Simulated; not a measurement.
This script for a short molecular-dynamics run of AsH4NSi, SMILES N1[SiH2][AsH]1 with the program, Python API holds a mistake.

`ash4nsi.py`
```python
# -*- coding: utf-8 -*-
'''Molecular dynamics of one AsH4NSi molecule.'''

import dft as az
import numpy as np

GEOMETRY = '''
N    -0.73130   -0.79370    0.07650
Si   -0.05860    0.87500   -0.01480
As    0.99430   -1.11150   -0.46950
H    -1.28940   -0.84510   -0.79830
H    -0.53660    1.61450   -1.20470
H     0.17380    1.44690    1.32770
H     1.50910   -1.25410    1.03740
'''


def main():
    molecule = az.Crystal.molecule()
    for line in GEOMETRY.strip().splitlines():
        symbol, *xyz = line.split()
        molecule = molecule.atom(symbol, [float(v) for v in xyz])

    calculation = (
        molecule.calculation()
        .basis(gaussian='def2-SVP')
        .functional('b3lyp', dispersion='d3bj')
        .kpoints(2, 2, 2)
        .md('nvt_nose_hoover', timestep=0.5, steps=20, temperature=500, initial_velocities='maxwell_boltzmann', seed=12, thermostat_time=10)
    )
    frames = []
    calculation.session().plan().execute(on_event=lambda e: frames.append(e['data']) if e['event'] == 'md_step' else None)
    print('t (fs)   E_pot (eV)      E_kin (eV)   T (K)   d(0-1) (A)')
    for f in frames[::3]:
        xyz = np.array(f['positions_ang'])
        print(f'{f["time_fs"]:6.2f} {f["lagrangian_ev"]:14.5f} {f["e_kin_ev"]:10.5f} {f["temperature_k"]:8.1f} {np.linalg.norm(xyz[0] - xyz[1]):9.4f}')
    kept = np.array([f['conserved_ev'] for f in frames])
    print(f'conserved energy moves by at most {1000 * np.ptp(kept):.3f} meV')


if __name__ == '__main__':
    main()
```

Running `python ash4nsi.py` prints:
```text
Traceback (most recent call last):
  File "ash4nsi.py", line 42, in <module>
    main()
    ~~~~^^
  File "ash4nsi.py", line 32, in main
    calculation.session().plan().execute(on_event=lambda e: frames.append(e['data']) if e['event'] == 'md_step' else None)
    ~~~~~~~~~~~~~~~~~~~^^
  ...
dft.RefusalError: invalid value for `basis.gaussian`: such a run doesn't read kpoints; remove what it names
```
(Library frames cut from the traceback.)

What is wrong, and how is it mended?

The fault: a molecule in a Gaussian basis takes no k-points. Mended:

```diff
--- before
+++ after
@@ -27,3 +27,2 @@
         .functional('b3lyp', dispersion='d3bj')
-        .kpoints(2, 2, 2)
         .md('nvt_nose_hoover', timestep=0.5, steps=20, temperature=500, initial_velocities='maxwell_boltzmann', seed=12, thermostat_time=10)
```

The mended script runs so:

Running `python ash4nsi.py` prints:
```text
t (fs)   E_pot (eV)      E_kin (eV)   T (K)   d(0-1) (A)
  0.00   -70263.84268    0.32315    500.0    1.8015
  1.50   -70263.77327    0.25489    394.4    1.8184
  3.00   -70263.74995    0.23482    363.3    1.8334
  4.50   -70263.84980    0.33879    524.2    1.8460
  6.00   -70263.85444    0.35220    545.0    1.8562
  7.50   -70263.82951    0.33510    518.5    1.8649
  9.00   -70263.87559    0.38788    600.2    1.8720
conserved energy moves by at most 2.427 meV
```

Total energies depend on the basis set; only differences at equal settings carry meaning. The trajectory is only some femtoseconds long, so its temperature is not equilibrated; where the script doesn't relax first, it starts from a rough generated geometry. b3lyp holds the VWN-RPA fit, as in Gaussian; the form of ORCA and Turbomole is b3lyp5. The temperature counts the internal degrees of freedom alone. It ran for 35 s on 1 thread of AMD EPYC 9R45 96-Core Processor (Zen 5), with other jobs on the host, peak memory 0.25 GiB.

(A comment or docstring line of the script was reworded after the run, the code is as it ran; lines on the test bed's own set-up are left out of the output.)
